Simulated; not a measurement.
# Si3TeW: what a guessed cell relaxes into, part 2 of 2

Aim: relax a trial structure of Si3TeW and see where it ends.

DFT PBE, scalar-relativistic, plane waves, PAW.

## 4. Full relaxation

The end of the coarse run is made exact in the group found at a tolerance of 0.06 Å and reduced to its primitive cell.

input.yaml reads:

```yaml
crystal:
  lattice:
    - [4.8752709283, 0.0, 0.0]
    - [0.0, 4.8752709283, 0.0]
    - [0.0, 0.0, 4.8752709283]
  atoms:
    - { symbol: Si, position: [0.5, 0.0, 0.0] }
    - { symbol: Si, position: [0.0, 0.5, 0.0] }
    - { symbol: Si, position: [0.0, 0.0, 0.5] }
    - { symbol: Te, position: [0.0, 0.0, 0.0] }
    - { symbol: W, position: [0.5, 0.5, 0.5] }
basis:
  ecutwfc: 420
kpoints:
  mp_grid: { grid: [8, 8, 8] }
hamiltonian:
  xc: pbe
scf:
  occupations: { method: gaussian, width: 0.1 }
output:
  forces: true
  stress: true
  eigenvalues: true
  write_density: true
  write_potential: true
  elf: true
  volumetric_format: npy
relax:
  adjacent_minimum: "off"
  f_tol: 0.01
  max_steps: 80
  cell: { stress_tol: 0.05 }
```

Started as:

```sh
dft run input.yaml --threads 1 --pin off --max-ram 2048MiB --backend cpu --events-out ev --progress --plain --runs-dir out
```

The program printed:

```text
Warning: RAYON_NUM_THREADS=1 ignored (pool sized by the plan → 1); use --threads N
Engine: dft, aarch64-unknown-linux-gnu
Pseudopotentials: kind: paw
Pseudopotential: Si, paw, valence charge 4, recommended cutoff 420 eV (normal), Si.paw
Pseudopotential: Te, paw, valence charge 16, recommended cutoff 420 eV (normal), Te.paw
Pseudopotential: W, paw, valence charge 14, recommended cutoff 420 eV (normal), W.paw
Functional definition: PBE
  parameter kappa = 0.804
  parameter beta = 0.06672455060314922
  exchange = pbe_x(kappa = kappa, mu = beta*pi^2/3)
  correlation = pbe_c(beta = beta)
Crystal: 5 atoms, lattice volume = 115.877 Å³
Basis set: ecut = 420 eV, 2301 PW (Γ), exchange–correlation on 72×72×72 points (8 copies of the dense FFT grid, shifted against one another)
Bands: 26, of which v1, the nominal top of the filled ones, is band 21 counted from 1 (20 counted from 0)
Symmetry: 48 space group operations
Space group: Pm-3m (ITA 221), of the structure as read, at distance tolerance 4.9e-5 Å
k-points: 35 of 512
Non-local potential: Si, projectors of the file, l = 0: 2, l = 1: 2, l = 2: 2
Non-local potential: Te, projectors of the file, l = 0: 2, l = 1: 2, l = 2: 2, l = 3: 2
Non-local potential: W, projectors of the file, l = 0: 3, l = 1: 2, l = 2: 2, l = 3: 1
PAW form: soft (Blöchl's): semilocal exchange-correlation on the pseudo side does not see the compensation charge
PAW one-centre angular grid: Si, 110 points (default); XC on 64 Gauss nodes
PAW one-centre angular grid: Te, 590 points (default); XC on 64 Gauss nodes
PAW one-centre angular grid: W, 590 points (default); XC on 64 Gauss nodes
Initial density: superposition of atomic densities (neutral atoms: chi_scale 0, normalization atom), corrected by the library's trained network
Initial wavefunctions: pseudopotential atomic-orbital guess
Functional: x = pbe(κ = 0.804, μ = 0.2195149727645171), c = pbe(β = 0.06672455060314922)
SCF iter   1: F=—  HF=-19260.591021 eV  |F-HF|=—  |Δ(HF+E_count)|=         —  Δρ=1.45e-2  dr2=6.61e-1  ethr=1.77e-3  ⟨swp⟩=7.1  Hψ=4903  notcnv=0
preconditioner: auto → Kerker (q_TF=auto, 2.304 Å⁻¹)  [metal: Δε(μ)=0.013 eV  Ē_g=5.744 eV  σ=0.100 eV  W_gap=0.07  n_scr=26 (ndim 8)  ℏωp=16.9 eV  f_vac=0.000  D(μ)=4.29/eV (n_scr^D=32)]
SCF iter   2: F=—  HF=-19260.551719 eV  |F-HF|=—  |Δ(HF+E_count)|=   3.93e-2  Δρ=7.11e-3  dr2=1.47e-1  ethr=1.57e-3  ⟨swp⟩=1.1  Hψ=1193  notcnv=0
SCF iter   3: F=—  HF=-19260.542857 eV  |F-HF|=—  |Δ(HF+E_count)|=   8.86e-3  Δρ=7.71e-4  dr2=3.57e-4  ethr=3.49e-4  ⟨swp⟩=1.8  Hψ=982  notcnv=0
SCF iter   4: F=—  HF=-19260.543158 eV  |F-HF|=—  |Δ(HF+E_count)|=   3.00e-4  Δρ=2.30e-4  dr2=1.40e-4  ethr=8.50e-7  ⟨swp⟩=2.7  Hψ=1785  notcnv=0
SCF iter   5: F=—  HF=-19260.543158 eV  |F-HF|=—  |Δ(HF+E_count)|=   1.42e-7  Δρ=3.30e-5  dr2=1.59e-6  ethr=3.33e-7  ⟨swp⟩=1.8  Hψ=972  notcnv=0
SCF iter   6: F=—  HF=-19260.543138 eV  |F-HF|=—  |Δ(HF+E_count)|=   2.03e-5  Δρ=1.25e-5  dr2=4.38e-7  ethr=2.38e-10  ⟨swp⟩=13.1  Hψ=7807  notcnv=0
SCF iter   7: F=-19260.543138 eV  HF=-19260.543138 eV  |F-HF|=1.70e-8  |Δ(HF+E_count)|=   4.32e-9  Δρ=3.27e-6  dr2=2.43e-8  ethr=2.38e-10  ⟨swp⟩=7.7  Hψ=5917  notcnv=0
SCF 1 converged in 7 iterations: F = -19260.543138 eV  dr2 = 2.43e-8
relax step   1: F+E_penalty+E_count = -19260.54313756 eV  Δ(F+E_penalty+E_count) = +0.000e0 eV  max|allowed force component| = 3.539e-29 eV/Å  Δτ_max = 0.0000 Å  P = +1.840 GPa  Ω = 115.877 Å³  (7 SCF iters, dr2 threshold 1.00e-7 eV, accepted)
Crystal: 5 atoms, lattice volume = 119.034 Å³
Basis set: ecut = 420 eV, 2325 PW (Γ), exchange–correlation on 72×72×72 points (8 copies of the dense FFT grid, shifted against one another)
Initial density: handed on by an earlier stage of this run
Initial wavefunctions: those handed on with the density
iter 1 solved again at ethr=7.55e-5 eV; its pass at ethr=3.10e-3 eV (dr2=3.17e-2 eV) is discarded
SCF iter   1: F=—  HF=-19260.563160 eV  |F-HF|=—  |Δ(HF+E_count)|=         —  Δρ=2.88e-3  dr2=3.20e-2  ethr=7.55e-5  ⟨swp⟩=1.0  Hψ=5012  notcnv=0
preconditioner: auto → Kerker (q_TF=auto, 2.293 Å⁻¹)  [metal: Δε(μ)=0.001 eV  Ē_g=5.556 eV  σ=0.100 eV  W_gap=0.01  n_scr=26 (ndim 8)  ℏωp=16.7 eV  f_vac=0.000  D(μ)=5.60/eV (n_scr^D=56)]
SCF iter   2: F=—  HF=-19260.561362 eV  |F-HF|=—  |Δ(HF+E_count)|=   1.80e-3  Δρ=1.43e-3  dr2=7.72e-3  ethr=7.55e-5  ⟨swp⟩=1.0  Hψ=910  notcnv=0
SCF iter   3: F=—  HF=-19260.560808 eV  |F-HF|=—  |Δ(HF+E_count)|=   5.53e-4  Δρ=1.63e-4  dr2=4.42e-5  ethr=1.84e-5  ⟨swp⟩=1.7  Hψ=946  notcnv=0
SCF iter   4: F=—  HF=-19260.560790 eV  |F-HF|=—  |Δ(HF+E_count)|=   1.81e-5  Δρ=1.99e-5  dr2=6.20e-7  ethr=1.05e-7  ⟨swp⟩=2.1  Hψ=1320  notcnv=0
iter 5 did not close the SCF: its close was put off for the readings that it lacked (scf_convergence_deferred on its scf_iter line)
SCF iter   5: F=-19260.560790 eV  HF=-19260.560790 eV  |F-HF|=1.43e-8  |Δ(HF+E_count)|=   4.32e-8  Δρ=6.26e-6  dr2=4.77e-8  ethr=1.48e-9  ⟨swp⟩=2.2  Hψ=1548  notcnv=0
SCF iter   6: F=-19260.560790 eV  HF=-19260.560790 eV  |F-HF|=3.69e-9  |Δ(HF+E_count)|=  6.73e-10  Δρ=2.31e-6  dr2=9.07e-9  ethr=1.14e-10  ⟨swp⟩=7.3  Hψ=6267  notcnv=0
SCF 2 converged in 6 iterations: F = -19260.560790 eV  dr2 = 9.07e-9
relax step   2: F+E_penalty+E_count = -19260.56079032 eV  Δ(F+E_penalty+E_count) = -1.765e-2 eV  max|allowed force component| = 3.346e-30 eV/Å  Δτ_max = 0.0000 Å  P = +0.051 GPa  Ω = 119.034 Å³  energy of the carried Pulay correction = -5.074e-4 eV  (6 SCF iters, dr2 threshold 5.00e-7 eV, accepted)
Crystal: 5 atoms, lattice volume = 119.126 Å³
iter 1 solved again at ethr=5.69e-8 eV; its pass at ethr=3.10e-3 eV (dr2=2.39e-5 eV) is discarded
SCF iter   1: F=—  HF=-19260.560813 eV  |F-HF|=—  |Δ(HF+E_count)|=         —  Δρ=8.15e-5  dr2=2.57e-5  ethr=5.69e-8  ⟨swp⟩=2.9  Hψ=4776  notcnv=0
preconditioner: auto → Kerker (q_TF=auto, 2.293 Å⁻¹)  [metal: Δε(μ)=0.017 eV  Ē_g=5.566 eV  σ=0.100 eV  W_gap=0.10  n_scr=26 (ndim 8)  ℏωp=16.7 eV  f_vac=0.000  D(μ)=5.33/eV (n_scr^D=32)]
SCF iter   2: F=—  HF=-19260.560793 eV  |F-HF|=—  |Δ(HF+E_count)|=   2.02e-5  Δρ=3.97e-5  dr2=5.91e-6  ethr=5.69e-8  ⟨swp⟩=1.0  Hψ=910  notcnv=0
SCF iter   3: F=—  HF=-19260.560791 eV  |F-HF|=—  |Δ(HF+E_count)|=   1.57e-6  Δρ=5.01e-6  dr2=5.11e-8  ethr=1.41e-8  ⟨swp⟩=1.5  Hψ=940  notcnv=0
iter 4 did not close the SCF: its close was put off for the readings that it lacked (scf_convergence_deferred on its scf_iter line)
SCF iter   4: F=-19260.560791 eV  HF=-19260.560791 eV  |F-HF|=3.02e-10  |Δ(HF+E_count)|=   1.39e-9  Δρ=5.92e-7  dr2=6.65e-10  ethr=1.22e-10  ⟨swp⟩=2.1  Hψ=1263  notcnv=0
iter 5 did not close the SCF: its close was put off for the readings that it lacked (scf_convergence_deferred on its scf_iter line)
SCF iter   5: F=-19260.560791 eV  HF=-19260.560791 eV  |F-HF|=3.64e-11  |Δ(HF+E_count)|=  3.64e-12  Δρ=1.76e-7  dr2=4.40e-11  ethr=1.58e-12  ⟨swp⟩=2.1  Hψ=1545  notcnv=0
SCF iter   6: F=-19260.560791 eV  HF=-19260.560791 eV  |F-HF|=3.64e-12  |Δ(HF+E_count)|=  2.18e-11  Δρ=7.71e-8  dr2=1.11e-11  ethr=1.00e-12  ⟨swp⟩=5.4  Hψ=4413  notcnv=0
SCF 3 converged in 6 iterations: F = -19260.560791 eV  dr2 = 1.11e-11
relax step   3: F+E_penalty+E_count = -19260.56079115 eV  Δ(F+E_penalty+E_count) = -8.316e-7 eV  max|allowed force component| = 2.607e-30 eV/Å  Δτ_max = 0.0000 Å  P = +0.003 GPa  Ω = 119.126 Å³  energy of the carried Pulay correction = -5.221e-4 eV  (6 SCF iters, accepted)
Initial wavefunctions: pseudopotential atomic-orbital guess (no wavefunctions were taken with the density)
iter 1 solved again at ethr=4.79e-7 eV; its pass at ethr=3.10e-3 eV (dr2=2.01e-4 eV) is discarded
SCF iter   1: F=—  HF=-19260.561149 eV  |F-HF|=—  |Δ(HF+E_count)|=         —  Δρ=1.65e-4  dr2=8.01e-7  ethr=4.79e-7  ⟨swp⟩=3.5  Hψ=7163  notcnv=0
preconditioner: auto → Kerker (q_TF=auto, 2.293 Å⁻¹)  [metal: Δε(μ)=0.017 eV  Ē_g=5.567 eV  σ=0.100 eV  W_gap=0.10  n_scr=26 (ndim 8)  ℏωp=16.7 eV  f_vac=0.000  D(μ)=5.32/eV (n_scr^D=32)]
SCF iter   2: F=—  HF=-19260.561283 eV  |F-HF|=—  |Δ(HF+E_count)|=   1.34e-4  Δρ=8.37e-5  dr2=2.08e-7  ethr=1.91e-9  ⟨swp⟩=2.9  Hψ=1602  notcnv=0
SCF iter   3: F=—  HF=-19260.561337 eV  |F-HF|=—  |Δ(HF+E_count)|=   5.40e-5  Δρ=3.80e-6  dr2=8.63e-10  ethr=4.96e-10  ⟨swp⟩=1.5  Hψ=1246  notcnv=0
SCF iter   4: F=—  HF=-19260.561337 eV  |F-HF|=—  |Δ(HF+E_count)|=   1.02e-7  Δρ=3.37e-7  dr2=1.02e-10  ethr=2.06e-12  ⟨swp⟩=2.3  Hψ=1486  notcnv=0
iter 5 did not close the SCF: its close was put off for the readings that it lacked (scf_convergence_deferred on its scf_iter line)
SCF iter   5: F=-19260.561337 eV  HF=-19260.561337 eV  |F-HF|=3.64e-12  |Δ(HF+E_count)|=  1.20e-10  Δρ=4.67e-8  dr2=1.19e-12  ethr=1.00e-12  ⟨swp⟩=1.0  Hψ=910  notcnv=0
SCF iter   6: F=-19260.561337 eV  HF=-19260.561337 eV  |F-HF|=7.28e-12  |Δ(HF+E_count)|=  1.46e-11  Δρ=1.17e-8  dr2=1.73e-13  ethr=1.00e-12  ⟨swp⟩=5.1  Hψ=4131  notcnv=0
SCF 4 converged in 6 iterations: F = -19260.561337 eV  dr2 = 1.73e-13
relax step   4: F+E_penalty+E_count = -19260.56133745 eV  Δ(F+E_penalty+E_count) = -5.463e-4 eV  max|allowed force component| = 1.363e-29 eV/Å  Δτ_max = 0.0000 Å  P = +0.005 GPa  Ω = 119.126 Å³  stress off target by 4.77e-3 GPa  SCF on the basis re-selected at this cell (its energy is not comparable with the rows above)  (6 SCF iters)
basis re-selected at this cell: Δ(F+E_penalty+E_count) = -5.463e-4 eV, ΔP = +0.002 GPa vs the last step (what re-selecting the basis moved, of the pressure what is left beyond the Pulay correction that the steps carried, after the strain that the cell walked since its last selection, with what the two solves' SCF thresholds leave and, on support functions, any second-order correction that the steps lacked; it is no measure of the basis error at this ecutwfc). This SCF's stress stands 4.77e-3 GPa from its target on what of the cell is left free (relax.cell.stress_tol is 5.00e-2 GPa) and its largest allowed force component is 1.36e-29 eV/Å (relax.f_tol is 1.00e-2 eV/Å): within both
SCF converged after 6 iterations
Free energy (F): -19260.561337 eV
Harris-Foulkes:  -19260.561337 eV  (|F-HF|=7.28e-12)
Internal energy: -19260.534726 eV  (E = F + TS)
E sigma→0 (E₀):  -19260.548032 eV
Entropy (-TS):   -0.026611 eV (-5.322 meV/atom)
Fermi energy:    8.543655 eV
--- Per-component energies (eV) ---
  E_band       = -512.170905
  E_kinetic    = 735.944433
  E_local      = -2832.883125  (includes V_loc(G=0)·N_el)
  E_nonlocal   = -227.023712
  E_hartree    = 1397.370061
  E_xc         = -548.269057
  E_vxc        = -471.726425  (∫ρ·V_xc dr)
  E_paw        = -14762.002602  (= ΣΔE_a)
  E_vpaw       = -511.222007  (= ΣTr[D̂ρ^β])
  E_aug_tail   = -0.000200  (compensation charges beyond the density's cutoff)
  E_ewald      = -3023.670525
  E_smearing   = -0.026611  (= −TS)
  E_closure    = 0.000000  (closes the sum)
  Σ components = -19260.561337   (vs F -19260.561337, Δ=0.00e0)
--- Forces (eV/Å), atoms counted from 1 ---
  atom   1  Si    -0.00000000    -0.00000000     0.00000000
  atom   2  Si     0.00000000    -0.00000000    -0.00000000
  atom   3  Si    -0.00000000     0.00000000     0.00000000
  atom   4  Te    -0.00000000    -0.00000000     0.00000000
  atom   5  W      0.00000000    -0.00000000     0.00000000
  max |Σ_I F_I| component: 1.60e-29 eV/Å
--- Stress (GPa, compression-positive) ---
        0.004774      -0.000000      -0.000000
       -0.000000       0.004774      -0.000000
       -0.000000      -0.000000       0.004774
  P = ⅓ Tr σ = 0.0048 GPa (0.048 kbar)
--- Band table (eV; the first three rows and the last of 35) ---
  k-point 0: bands = ["-66.0530", "-30.1688", "-30.1688", "-30.1688", "-29.5736", "-29.5736", "-29.5229", "-29.5229", "-29.5229", "-6.1705", "1.9798", "1.9798", "1.9798", "2.4090", "2.4090", "3.0790", "8.2595", "8.2595", "8.2595", "8.4644", "8.4644", "9.1748", "9.1748", "9.1748", "9.6474", "9.6474"]
  k-point 1: bands = ["-66.0530", "-30.1689", "-30.1688", "-30.1688", "-29.5736", "-29.5734", "-29.5229", "-29.5229", "-29.5229", "-6.1327", "0.9784", "2.0031", "2.0031", "2.4397", "2.8527", "3.9304", "8.0749", "8.0958", "8.0958", "8.2787", "8.3915", "8.5747", "8.9401", "8.9401", "9.8708", "9.8708"]
  k-point 2: bands = ["-66.0530", "-30.1691", "-30.1688", "-30.1688", "-29.5736", "-29.5729", "-29.5229", "-29.5229", "-29.5229", "-6.0359", "0.0014", "2.0611", "2.0611", "2.5176", "3.0743", "5.5358", "7.4799", "7.4954", "7.8317", "7.8317", "8.3264", "8.4192", "8.4192", "8.6912", "10.4218", "10.4218"]
  k-point 34: bands = ["-66.0530", "-30.1693", "-30.1693", "-30.1693", "-29.5717", "-29.5717", "-29.5229", "-29.5229", "-29.5229", "-5.2989", "-0.4695", "-0.4695", "-0.4695", "5.4052", "5.4052", "5.4052", "7.2040", "8.3824", "8.3824", "8.3824", "8.8256", "8.8256", "9.4887", "9.4887", "10.3894", "10.3894"]
--- Relaxed structure (3 steps of the walk, 3 accepted, 1 SCFs on fresh bases) ---
  F+E_penalty+E_count = -19260.56133745 eV   max|allowed force component| = 1.363e-29 eV/Å   (the final SCF, on the basis selected at the relaxed cell)
  cell:  # Å, volume = 119.1262 Å³
    - [4.920422971244175, -2.53036306765608e-34, 6.419766481290786e-35]
    - [-2.53036306765608e-34, 4.920422971244175, -6.419766481290786e-35]
    - [6.419766481290786e-35, -6.419766481290786e-35, 4.920422971244175]
  atoms:
    - { symbol: Si, position: [0.5, 1.3579520566516316e-36, 5.761008725200497e-37] }
    - { symbol: Si, position: [6.172509348419544e-37, 0.5, -4.52650685551453e-37] }
    - { symbol: Si, position: [-3.9092559206721984e-36, 1.5637023682682366e-36, 0.5] }
    - { symbol: Te, position: [1.8517528045286112e-36, 3.209704861179911e-36, 1.646002492918974e-37] }
    - { symbol: W, position: [0.5, 0.5, 0.5] }
```

It took 26 s on 1 thread of Arm Neoverse V2, shared host; peak memory 0.43 GiB.

Relaxation path:

```
step  energy from step 1 (eV/cell)  largest force component (eV/Å)  pressure (GPa)  volume (Å³)
   1                        0.0000                          0.0000            1.84       115.88
   2                       -0.0177                          0.0000            0.05       119.03
   3                       -0.0177                          0.0000            0.00       119.13
   4                       -0.0182                          0.0000            0.00       119.13
```

Step 1 is the start. Step 4 repeats the geometry before it on a plane-wave basis chosen anew for that cell, so its energy need not be comparable with the rows above.

|  | before | after | change |
| --- | --- | --- | --- |
| a (Å) | 4.875 | 4.920 | +0.9 % |
| b (Å) | 4.875 | 4.920 | +0.9 % |
| c (Å) | 4.875 | 4.920 | +0.9 % |
| volume (Å³/atom) | 23.18 | 23.83 | +2.8 % |
| shortest distance (Å) | 2.438 | 2.460 | +0.9 % |
| space group (0.01 Å) | Pm-3m | Pm-3m | same |

The run keeps the 48 symmetry operations of the start, so it could not have lowered the symmetry.

Density in a lattice plane of the grid's cell (edges 4.92 and 4.92 Å, at 0.000 of the third edge), which holds Si and Te.

Ten even steps from ' ' (0.05 e/Å³) to '@' (17.59 e/Å³):
```
##**--..                                  ..--**
----..                                      ..--
..                                              
                                                
                                                
                                                
                                                
                                                
                                                
                                                
                                                
                                                
                                                
                                                
                                                
                                                
..                                              
----..                                      ..--
##**--..                                  ..--**
@@%%++::                                  ::++%%
```
Columns run along the first of these edges and rows up along the second, over one cell in 24 and 20 even steps from the bottom left corner. Atoms in the plane (fractional): Si at (0.50, 0.00), Si at (1.00, 0.50), Te at (0.00, 0.00).

ELF in the same plane.

Ten even steps from '0' (0.01) to '9' (0.82):
```
001356899865656899865310
113456788876667888765431
445555567888888876555554
666654335789998753345666
887653223467876432235678
999753222345554322235799
999875322223332222357899
667887642211111224678876
655798753211111235789755
865799863211111236899756
655798753211111235789755
667887642211111224678876
999875322223332222357899
999753222345554322235799
887653223467876432235678
666654335789998753345666
445555567888888876555554
113456788876667888765431
001356899865656899865310
400357899866866899875300
```
Columns run along the first of these edges and rows up along the second, over one cell in 24 and 20 even steps from the bottom left corner. Atoms in the plane (fractional): Si at (0.50, 0.00), Si at (1.00, 0.50), Te at (0.00, 0.00).

Both are smooth fields of the valence electrons: close to the nuclei they are not physical.

The highest ELF values outside the cores: 0.83 on the Si–Te line, 0.9 Å from Si; 0.81 beside Si, off the lines to its neighbours, 1.0 Å from Si.

## 5. Variant: ecutwfc 58.8 Ry, dr2_threshold 1.0e-09

input.yaml reads:

```yaml
crystal:
  lattice:
    - [4.9204229712, 0.0, 0.0]
    - [0.0, 4.9204229712, 0.0]
    - [0.0, 0.0, 4.9204229712]
  atoms:
    - { symbol: Si, position: [0.5, 0.0, 0.0] }
    - { symbol: Si, position: [0.0, 0.5, 0.0] }
    - { symbol: Si, position: [0.0, 0.0, 0.5] }
    - { symbol: Te, position: [0.0, 0.0, 0.0] }
    - { symbol: W, position: [0.5, 0.5, 0.5] }
basis:
  ecutwfc: "58.8 Ry"
kpoints:
  mp_grid: { grid: [8, 8, 8] }
hamiltonian:
  xc: pbe
scf:
  occupations: { method: gaussian, width: 0.1 }
  convergence: { dr2_threshold: 1.0e-09 }
output:
  forces: true
  eigenvalues: true
  stress: true
```

Started as:

```sh
dft run input.yaml --threads 1 --pin off --max-ram 2048MiB --backend cpu --events-out ev --progress --plain --runs-dir out
```

The program printed (excerpt; [...] marks lines left out):

```text
Warning: output.stress: scf.convergence.dr2_threshold = 1e-9 eV is looser than the 5e-10 eV advised for a printed stress (1e-10 eV for each atom of the cell: 5). What an SCF threshold leaves in a stress goes as its square root, and in the free energy as the threshold itself, and one [...]
Warning: RAYON_NUM_THREADS=1 ignored (pool sized by the plan → 1); use --threads N
[...]
Pseudopotentials: kind: paw
Pseudopotential: Si, paw, valence charge 4, recommended cutoff 420 eV (normal), Si.paw
Pseudopotential: Te, paw, valence charge 16, recommended cutoff 420 eV (normal), Te.paw
Pseudopotential: W, paw, valence charge 14, recommended cutoff 420 eV (normal), W.paw
Functional definition: PBE
[...]
Crystal: 5 atoms, lattice volume = 119.126 Å³
Basis set: ecut = 800.0147556320471 eV, 6043 PW (Γ), exchange–correlation on 96×96×96 points (8 copies of the dense FFT grid, shifted against one another)
Bands: 26, of which v1, the nominal top of the filled ones, is band 21 counted from 1 (20 counted from 0)
Symmetry: 48 space group operations
Space group: Pm-3m (ITA 221), of the structure as read, at distance tolerance 4.9e-5 Å
k-points: 35 of 512
[...]
SCF iter   1: F=—  HF=-19260.611422 eV  |F-HF|=—  |Δ(HF+E_count)|=         —  Δρ=1.42e-2  dr2=6.67e-1  ethr=1.77e-3  ⟨swp⟩=7.5  Hψ=4934  notcnv=0
[...]
SCF iter   8: F=-19260.564798 eV  HF=-19260.564798 eV  |F-HF|=5.46e-11  |Δ(HF+E_count)|=  2.84e-10  Δρ=6.60e-7  dr2=6.31e-10  ethr=2.38e-12  ⟨swp⟩=5.7  Hψ=4565  notcnv=0
[...]
SCF converged after 8 iterations
Free energy (F): -19260.564798 eV
[...]
E sigma→0 (E₀):  -19260.551496 eV
Entropy (-TS):   -0.026605 eV (-5.321 meV/atom)
Fermi energy:    8.543579 eV
[...]
--- Forces (eV/Å), atoms counted from 1 ---
  atom   1  Si    -0.00000000     0.00000000     0.00000000
  atom   2  Si    -0.00000000     0.00000000     0.00000000
  atom   3  Si    -0.00000000     0.00000000     0.00000000
  atom   4  Te    -0.00000000    -0.00000000    -0.00000000
  atom   5  W      0.00000000     0.00000000     0.00000000
[...]
--- Stress (GPa, compression-positive) ---
        0.000431       0.000000       0.000000
       -0.000000       0.000431       0.000000
        0.000000       0.000000       0.000431
  P = ⅓ Tr σ = 0.0004 GPa (0.004 kbar)
--- Band table (eV; the first three rows and the last of 35) ---
[... band rows left out ...]
[...]
```

Wall time 13 s (1 thread of Arm Neoverse V2, shared host); peak memory 0.6 GiB.

```tsv
run	ending	energy change	pressure (GPa)	gap (eV)	force (eV/Å)	cycles	time
step 4	converged	0	0.0	0.00	0.00	-	26 s
variant	converged	-0.7 meV/atom	0.0	0.00	0.00	8	13 s
```

Changing the cutoff and convergence setting moves the energy by -0.7 meV/atom. More plane waves (800.015 against 420 eV) lower the energy, so the reference carries about that much basis error.

## 6. Results

This closing draws on all 2 parts. Changes of volume or cell count from the first structure of part 1.

```
                              quantity                                                                      value
symmetry at the end (tolerance 0.05 Å)                                                space group Pm-3m (No. 221)
                     conventional cell  a = 4.920 Å, b = 4.920 Å, c = 4.920 Å, α = 90.00°, β = 90.00°, γ = 90.00°
                                volume                                                              23.83 Å³/atom
              energy over the elements                                                              +2.33 eV/atom
                       gap on the mesh                                                               none (metal)
```

In words: The space group Pm-3m (No. 221) is kept, and the volume per atom grows by 25.3 % from the first guess. The formation energy is positive, so the separate elements lie lower. No finished test with a distortion of lower symmetry is shown, so the end may be a saddle point. Spin-orbit coupling is left out for Te, W.
